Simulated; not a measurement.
This script for a ladder of methods at one geometry of C2H5I, SMILES CCI with the program through its Python package holds a mistake.

The script, `methods_c2h5i.py`:
```python
"""One geometry of C2H5I, method by method."""

from pathlib import Path

import dft as az
import numpy as np

params = {
    "basis_set": "def2-SVP",
}

system = (
    az.Crystal.molecule()
    .atom("C", (-0.4467, 0.5236, -0.2796))
    .atom("C", (0.2721, -0.6538, 0.183))
    .atom("I", (2.0827, -0.077, 1.0819))
    .atom("H", (-1.3626, 0.2709, -0.7609))
    .atom("H", (0.0771, 1.1314, -1.0504))
    .atom("H", (-0.7362, 1.2548, 0.5391))
    .atom("H", (0.5005, -1.3109, -0.6619))
    .atom("H", (-0.2948, -1.1961, 0.8929))
)

calculation = (
    system.calculation()
    .basis(gaussian=params["basis_set"])
    .stress()
)

print("functional    E (Ha)        dipole (D)   HOMO (eV)  LUMO (eV)")
for name in ["lda", "cam_b3lyp", "r2scan0", "b3lyp"]:
    report = calculation.functional(name).forces().orbitals().run(threads=1, runs_dir="runs").report
    lines = Path(report["orbitals_path"]).read_text().splitlines()
    field_of = lambda key: [line.split("=")[1].strip() for line in lines if line.startswith(key)]
    orbitals = [(27.211386 * float(e), s, float(n)) for e, s, n in zip(field_of("Ene="), field_of("Spin="), field_of("Occup="))]
    homo = max(e for e, _, n in orbitals if n > 0.5)
    lumo = min(e for e, _, n in orbitals if n < 0.5)
    dipole = 4.803205 * np.linalg.norm(report["charge_distribution"]["dipole_moment_e_ang"])
    print(f"{name:10s} {report['free_energy_ev'] / 27.211386246:14.6f} {dipole:9.3f} {homo:11.3f} {lumo:10.3f}")
```

Output of `python methods_c2h5i.py`:
```text
functional    E (Ha)        dipole (D)   HOMO (eV)  LUMO (eV)
Traceback (most recent call last):
  File "methods_c2h5i.py", line 32, in <module>
    report = calculation.functional(name).forces().orbitals().run(threads=1, runs_dir="runs").report
             ~~~~~~~~~~~~~~~~~~~~~~~~~~~~~~~~~~~~~~~~~~~~~~~~~~~~^^^^^^^^^^^^^^^^^^^^^^^^^^^^
  ...
dft.RefusalError: invalid value for `basis.gaussian`: such a run doesn't read output.stress; remove what it names
```
(Library frames cut from the traceback.)

Why does it end like this?

The fault: a molecule has no stress. Mended:

```diff
--- before
+++ after
@@ -23,7 +23,3 @@
 
-calculation = (
-    system.calculation()
-    .basis(gaussian=params["basis_set"])
-    .stress()
-)
+calculation = system.calculation().basis(gaussian=params["basis_set"])
```

With that change:

Running `python methods_c2h5i.py` prints:
```text
functional    E (Ha)        dipole (D)   HOMO (eV)  LUMO (eV)
lda           -375.669910     1.852      -6.063     -1.418
cam_b3lyp     -376.805252     1.801      -8.377      0.827
r2scan0       -376.888045     1.955      -7.337     -0.221
b3lyp         -376.952151     1.790      -6.848     -0.526
```

Total energies depend on the basis set; only differences at equal settings carry meaning. The geometry is a force-field or estimated start, not a minimum of this method, and the basis set is short of its limit. A lower total doesn't mark the better method: functionals have no common bound, and MP2 and coupled cluster aren't variational. def2 sets replace the cores of elements past krypton by effective core potentials. b3lyp holds the VWN-RPA fit, as in Gaussian; the form of ORCA and Turbomole is b3lyp5. Levels such as HOMO and LUMO are orbital energies: with these approximate functionals they aren't the ionisation energy and electron affinity, and their gap isn't the fundamental gap. The whole script took 14 s on 1 thread of Arm Neoverse V1 (shared host), peak memory 0.24 GiB.
